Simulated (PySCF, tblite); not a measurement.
# C5H12BN: geometry, infrared bands and NMR shifts

What infrared bands and NMR shifts should C5H12BN (`CB(C)N=C(C)C`) show?

The runs use tblite 0.8.0 and PySCF 2.14.0, with density-fitted response routines of our own; the level of theory stands in each step. All values are computed, except where a source is named. Atoms count from 0, in the outputs and in this text.

## (1) The starting structure

19 atoms, charge 0, multiplicity 1; geometry from: force field or distance geometry start.

Bonds of the start (Å): C0–B1 1.60, B1–C2 1.61, B1–N3 1.52, N3–C4 1.29, C4–C5 1.51, C4–C6 1.50, C0–H7 1.11, C0–H8 1.11, C0–H9 1.11, C2–H10 1.11, C2–H11 1.10, C2–H12 1.11, C5–H13 1.10, C5–H14 1.11, C5–H15 1.12, C6–H16 1.10, C6–H17 1.11, C6–H18 1.12.

## (2) Optimising the geometry with GFN2-xTB

Job settings and geometry (Å):

```
{"job": {"kind": "relax", "xc": "GFN2-xTB", "basis": "xTB"}, "charge": 0, "multiplicity": 1}
C      1.496400     1.286100     0.688000
B      1.256100    -0.158600     0.048200
C      2.543900    -1.063500    -0.267900
N     -0.102800    -0.837100     0.012700
C     -1.286700    -0.321800    -0.001300
C     -1.534400     1.165800    -0.120900
C     -2.457600    -1.256500    -0.013900
H      2.574900     1.477200     0.862500
H      0.974200     1.353100     1.668200
H      1.110100     2.071900     0.005400
H      2.487300    -1.382700    -1.334000
H      3.471400    -0.498100    -0.104000
H      2.526700    -1.956000     0.391300
H     -2.599900     1.387200    -0.286800
H     -0.974000     1.588600    -0.981200
H     -1.232400     1.675500     0.832300
H     -2.396700    -1.925500    -0.891000
H     -3.427000    -0.722200    -0.045100
H     -2.439300    -1.874300     0.918100
```

Started as:

```bash
OMP_NUM_THREADS=1 python probes_run.py task.json out
```

One launch serves the whole session: the jobs run in the order shown.

Log:

```text
step      E/eV     max force
  0    -570.09258    2.082
  1    -570.26843    1.489
  2    -570.35823    0.943
  3    -570.39467    0.480
  4    -570.41650    0.251
  5    -570.42494    0.290
  6    -570.44960    0.308
  7    -570.46136    0.225
  8    -570.47045    0.235
  9    -570.47840    0.209
 10    -570.48947    0.305
 11    -570.50119    0.345
 12    -570.51284    0.261
 13    -570.52467    0.287
 14    -570.53996    0.327
 15    -570.56063    0.365
 16    -570.58384    0.514
 17    -570.60709    0.543
 18    -570.63328    0.415
 19    -570.66137    0.424
 20    -570.69194    0.401
 21    -570.72464    0.369
 22    -570.75932    0.452
 23    -570.79918    0.512
 24    -570.84259    0.486
 25    -570.87428    0.479
 26    -570.86333    0.684
 27    -570.91139    0.303
 28    -570.92378    0.261
 29    -570.95462    0.377
 30    -570.97364    0.446
 31    -571.00055    0.462
 32    -571.02081    0.363
 33    -571.05061    0.351
 34    -571.08015    0.314
 35    -571.10957    0.308
 36    -571.12579    0.266
 37    -571.13635    0.291
 38    -571.13547    0.497
 39    -571.15567    0.275
 40    -571.16423    0.186
 41    -571.17367    0.174
 42    -571.18011    0.173
 43    -571.18773    0.216
 44    -571.19867    0.234
 45    -571.20907    0.195
 46    -571.21516    0.162
 47    -571.21885    0.196
 48    -571.22257    0.177
 49    -571.22721    0.164
 50    -571.23145    0.184
 51    -571.23372    0.105
 52    -571.23531    0.073
 53    -571.23679    0.094
 54    -571.23817    0.088
 55    -571.23915    0.090
 56    -571.23998    0.072
 57    -571.24088    0.065
 58    -571.24183    0.067
 59    -571.24260    0.050
 60    -571.24310    0.046
 61    -571.24349    0.051
 62    -571.24388    0.051
 63    -571.24418    0.037
 64    -571.24439    0.030
 65    -571.24455    0.028
 66    -571.24473    0.029
 67    -571.24495    0.033
 68    -571.24522    0.052
 69    -571.24555    0.068
 70    -571.24597    0.069
 71    -571.24646    0.052
 72    -571.24701    0.048
 73    -571.24762    0.060
 74    -571.24836    0.067
 75    -571.24926    0.082
 76    -571.25017    0.080
 77    -571.25088    0.062
 78    -571.25132    0.049
 79    -571.25160    0.044
 80    -571.25184    0.034
 81    -571.25207    0.028
 82    -571.25231    0.031
 83    -571.25257    0.032
 84    -571.25286    0.037
 85    -571.25316    0.042
 86    -571.25346    0.040
 87    -571.25373    0.033
 88    -571.25391    0.040
 89    -571.25405    0.024
 90    -571.25414    0.018
 91    -571.25423    0.016
 92    -571.25428    0.016
 93    -571.25433    0.014
 94    -571.25435    0.012
 95    -571.25438    0.012
 96    -571.25441    0.016
 97    -571.25445    0.018
 98    -571.25449    0.018
 99    -571.25455    0.020
100    -571.25464    0.022
101    -571.25476    0.025
102    -571.25491    0.028
103    -571.25509    0.035
104    -571.25533    0.041
105    -571.25567    0.039
106    -571.25610    0.040
107    -571.25634    0.060
108    -571.25630    0.077
109    -571.25681    0.030
110    -571.25695    0.027
111    -571.25724    0.030
112    -571.25734    0.020
113    -571.25746    0.017
114    -571.25751    0.017
115    -571.25756    0.018
116    -571.25761    0.020
117    -571.25767    0.018
118    -571.25772    0.016
119    -571.25777    0.014
120    -571.25781    0.020
121    -571.25786    0.018
122    -571.25790    0.013
123    -571.25793    0.012
124    -571.25795    0.009
```

The steps of the relaxation: (not every step is listed)

```tsv
step	energy from step 0 (eV)	largest force (eV/Å)
0	0.0000	2.0821
1	-0.1758	1.4890
2	-0.2657	0.9429
3	-0.3021	0.4797
4	-0.3239	0.2509
5	-0.3324	0.2902
6	-0.3570	0.3085
7	-0.3688	0.2248
8	-0.3779	0.2352
19	-0.5688	0.4242
30	-0.8811	0.4465
41	-1.0811	0.1744
52	-1.1427	0.0729
63	-1.1516	0.0372
74	-1.1558	0.0674
85	-1.1606	0.0418
96	-1.1618	0.0158
107	-1.1638	0.0597
118	-1.1651	0.0156
119	-1.1652	0.0139
120	-1.1652	0.0199
121	-1.1653	0.0177
122	-1.1653	0.0133
123	-1.1653	0.0122
124	-1.1654	0.0086
```

Close pairs (by a distance rule), those that changed most:

```tsv
bond	before (Å)	after (Å)	change (Å)
B1–N3	1.519	1.345	-0.175
N3–C4	1.291	1.244	-0.047
C5–H15	1.122	1.089	-0.034
C6–H18	1.118	1.086	-0.032
C2–H10	1.114	1.087	-0.027
C0–H8	1.113	1.087	-0.026
C5–H14	1.110	1.086	-0.024
C0–H9	1.110	1.088	-0.022
```

The end geometry stands in the next job.

## (3) Infrared spectrum with GFN2-xTB

Job settings and geometry (Å):

```
{"job": {"kind": "ir", "xc": "GFN2-xTB", "basis": "xTB"}, "charge": 0, "multiplicity": 1}
C      1.862360     0.910779     1.492616
B      1.276183     0.031841     0.295480
C      2.258171    -0.830811    -0.621403
N     -0.046784     0.020453     0.055468
C     -1.272377    -0.015629    -0.153636
C     -1.956118     0.961625    -1.069501
C     -2.162061    -1.042005     0.492066
H      2.546462     0.329604     2.106887
H      1.088112     1.313175     2.140942
H      2.430296     1.751795     1.099222
H      1.760667    -1.265503    -1.484715
H      3.087709    -0.227458    -0.982377
H      2.689976    -1.646661    -0.044848
H     -2.431415     0.428668    -1.891581
H     -1.239895     1.672885    -1.471323
H     -2.731286     1.499797    -0.526371
H     -2.651405    -1.641761    -0.273548
H     -2.936134    -0.548343     1.077098
H     -1.582263    -1.693200     1.140329
```

Log:

```text
mode    cm-1     km/mol
  1      51.6      0.15
  2      64.0      1.94
  3      68.0      0.02
  4      80.1      2.36
  5      82.1      0.24
  6     112.9      0.01
  7     134.1      0.31
  8     235.1      0.17
  9     331.4      2.05
 10     351.6      0.10
 11     387.9      3.98
 12     472.1      3.33
 13     496.4     12.40
 14     633.3      2.30
 15     794.4      0.89
 16     825.7     12.58
 17     838.3      0.41
 18     905.8    100.74
 19     924.2     42.90
 20     928.0      0.49
 21     950.4      0.24
 22    1051.8     32.85
 23    1061.1     83.65
 24    1100.5     87.10
 25    1205.4     77.56
 26    1372.6     11.72
 27    1377.9     18.99
 28    1378.0      7.81
 29    1387.5      4.73
 30    1391.8      0.76
 31    1462.0      0.84
 32    1465.7      0.01
 33    1476.6     12.33
 34    1477.2     17.44
 35    1501.1      0.09
 36    1503.0      0.01
 37    1508.0      0.69
 38    1510.4      1.64
 39    1934.7    182.65
 40    3010.9      1.90
 41    3014.9     32.91
 42    3015.2      6.26
 43    3018.3     78.47
 44    3019.9      1.15
 45    3025.9     44.77
 46    3027.4     27.01
 47    3032.5    101.36
 48    3037.0     28.17
 49    3037.3     47.37
 50    3056.5     28.77
 51    3057.6     14.29
```

The strongest bands and the atoms that carry them (share of the mass-weighted mode):

```tsv
cm⁻¹	km/mol	atoms
906	100.7	B1 23 %, H9 15 %, H12 15 %, H11 12 %
1061	83.7	H18 16 %, H14 15 %, B1 10 %
1100	87.1	B1 66 %
1205	77.6	C4 63 %
1935	182.7	N3 57 %, C4 35 %
3018	78.5	H12 54 %, H9 31 %
3032	101.4	H11 39 %, H7 22 %, H10 16 %
3037	47.4	H10 68 %, H11 20 %
```

## (4) Nuclear shieldings: PBE0/pcSseg-1

The job, as its differences from that of step 3:

```diff
@@ -1,2 +1,2 @@
-{"job": {"kind": "ir", "xc": "GFN2-xTB", "basis": "xTB"}, "charge": 0, "multiplicity": 1}
+{"job": {"kind": "nmr", "xc": "PBE0", "basis": "pcSseg-1"}, "charge": 0, "multiplicity": 1}
 C      1.862360     0.910779     1.492616
```

Level: GIAO PBE0/pcSseg-1 NMR shielding, non-relativistic, gas phase.

Log:

```text
coarse grid: 15024 points
cycle   1  E = -276.8836196949  dE =  6.489e-01  |g| = 6.157e-01  |ddm| = 3.630e+00
cycle   2  E = -276.7938524947  dE =  8.977e-02  |g| = 8.867e-01  |ddm| = 1.291e+00
cycle   3  E = -276.9787030149  dE = -1.849e-01  |g| = 1.680e-01  |ddm| = 8.538e-01
cycle   4  E = -276.9850186092  dE = -6.316e-03  |g| = 3.060e-02  |ddm| = 1.302e-01
cycle   5  E = -276.9851859834  dE = -1.674e-04  |g| = 1.181e-02  |ddm| = 3.144e-02
cycle   6  E = -276.9852213987  dE = -3.542e-05  |g| = 2.125e-03  |ddm| = 1.122e-02
cycle   7  E = -276.9852223650  dE = -9.664e-07  |g| = 3.992e-04  |ddm| = 1.719e-03
final grid: 142704 points
cycle   8  E = -277.0236701633  dE = -4.071e-05  |g| = 8.759e-03  |ddm| = 2.561e-02
cycle   9  E = -277.0236674878  dE =  2.675e-06  |g| = 9.441e-03  |ddm| = 1.480e-02
cycle  10  E = -277.0236898997  dE = -2.241e-05  |g| = 7.508e-04  |ddm| = 7.736e-03
cycle  11  E = -277.0236900046  dE = -1.050e-07  |g| = 2.761e-04  |ddm| = 6.704e-04
cycle  12  E = -277.0236900203  dE = -1.563e-08  |g| = 4.529e-05  |ddm| = 2.319e-04
cycle  13  E = -277.0236900208  dE = -5.293e-10  |g| = 1.031e-05  |ddm| = 4.930e-05
converged SCF energy = -277.0236900208

GIAO shielding tensors (ppm)
atom      isotropic    diamagn.    paramagn.     s11        s22        s33       span
  0 C      182.589     252.615     -70.026    176.587    179.341    191.838     15.250
  1 B       74.640     197.713    -123.073     43.873     59.118    120.927     77.054
  2 C      182.490     252.812     -70.322    176.521    179.132    191.815     15.294
  3 N     -122.304     324.929    -447.233   -253.426   -155.597     42.110    295.536
  4 C       35.178     258.637    -223.459    -38.996      8.376    136.154    175.150
  5 C      157.510     249.600     -92.090    135.951    147.661    188.919     52.968
  6 C      157.247     249.549     -92.302    134.993    147.790    188.957     53.965
  7 H       31.375      30.742       0.633     27.462     29.514     37.148      9.687
  8 H       31.541      32.969      -1.428     27.171     29.990     37.462     10.291
  9 H       31.300      30.975       0.326     27.883     28.778     37.240      9.356
 10 H       31.555      33.268      -1.713     27.178     30.012     37.475     10.296
 11 H       31.364      30.926       0.438     27.467     29.469     37.157      9.691
 12 H       31.316      31.063       0.253     27.885     28.846     37.218      9.333
 13 H       29.645      29.476       0.168     26.653     28.203     34.078      7.425
 14 H       29.897      31.301      -1.404     26.183     29.020     34.487      8.303
 15 H       29.676      29.366       0.310     26.605     28.322     34.102      7.497
 16 H       29.642      29.436       0.207     26.663     28.220     34.045      7.382
 17 H       29.654      29.316       0.338     26.597     28.286     34.080      7.482
 18 H       29.920      31.256      -1.337     26.208     29.093     34.458      8.250
```

Wall time 47 s (1 thread of Arm Neoverse N1, shared host); peak memory 0.81 GiB.

The references, computed at this level on geometries of the same kind, shield at (ppm): ¹H TMS 31.72, ¹³C TMS 186.9, ¹⁵N NH3 267.7, ¹¹B BF3·OEt2 100.1. Their shielding less the atom's gives the shift. The references are single molecules in the gas phase, so shifts against H2O, NH3, PH3, H3PO4 or CFCl3 are not on the usual liquid scales and can be off by tens of ppm. Atoms listed in one row are averaged.

```tsv
atoms	environment	σ (ppm)	δ (ppm)	δ scaled to CDCl3
C4	C=N carbon	35.2	151.7	146.2
C5, C6	methyl carbon	157.4	29.5	26.9
C0, C2	methyl carbon bonded to B	182.5	4.4	2.4
H13, H14, H15, H16, H17, H18	hydrogen on a methyl carbon	29.74	1.98	1.97
H7, H8, H9, H10, H11, H12	hydrogen on a methyl carbon bonded to B	31.41	0.31	0.40
B1	boron bonded to 2 C, N	74.6	25.4	–
N3	imine nitrogen	-122.3	390.0	–
```

The scaled column applies a straight-line fit of computed shieldings to shifts measured in CDCl3 (root-mean-square error 0.16 ppm for H, 1.9 ppm for C).

Charges from the same density, by scheme (e):

```tsv
atoms	Mulliken	IAO	Hirshfeld	ESP fit
C0, C2	-0.49	-0.57	-0.20	-0.71
B1	0.35	0.23	0.16	0.73
N3	-0.41	-0.21	-0.14	-0.65
C4	0.02	0.20	0.12	0.69
C5, C6	-0.21	-0.45	-0.12	-0.57
```

Mayer bond orders: C0–B1 0.99, B1–C2 0.99, B1–N3 1.41, N3–C4 1.76, C4–C5 1.02, C4–C6 1.02.

## (5) Outcome

```
                                                               quantity                  value
                              strongest single infrared mode (GFN2-xTB)  1935 cm⁻¹, 183 km/mol
                                           zero-point energy (GFN2-xTB)         101.8 kcal/mol
¹³C shifts against TMS (PBE0/pcSseg-1, means over atoms taken as alike)   151.7, 29.5, 4.4 ppm
 ¹H shifts against TMS (PBE0/pcSseg-1, means over atoms taken as alike)         1.98, 0.31 ppm
                            ¹¹B shifts against BF3·OEt2 (PBE0/pcSseg-1)               25.4 ppm
                                 ¹⁵N shifts against NH3 (PBE0/pcSseg-1)              390.0 ppm
```

**Reading.** Over 124 steps the energy fell by 1.165 eV; of the close pairs, B1–N3 changed most, 1.519 to 1.345 Å. All 51 modes are real, so the xTB geometry is a minimum. The strongest single mode, at 1935 cm⁻¹, moves mainly N3 and C4. Unscaled tight-binding wavenumbers are off by several per cent, some by more. Its intensities can rank the bands wrongly. At PBE0/pcSseg-1: The widest tensor belongs to N3: span 296 ppm, with a paramagnetic part of -447 ppm.
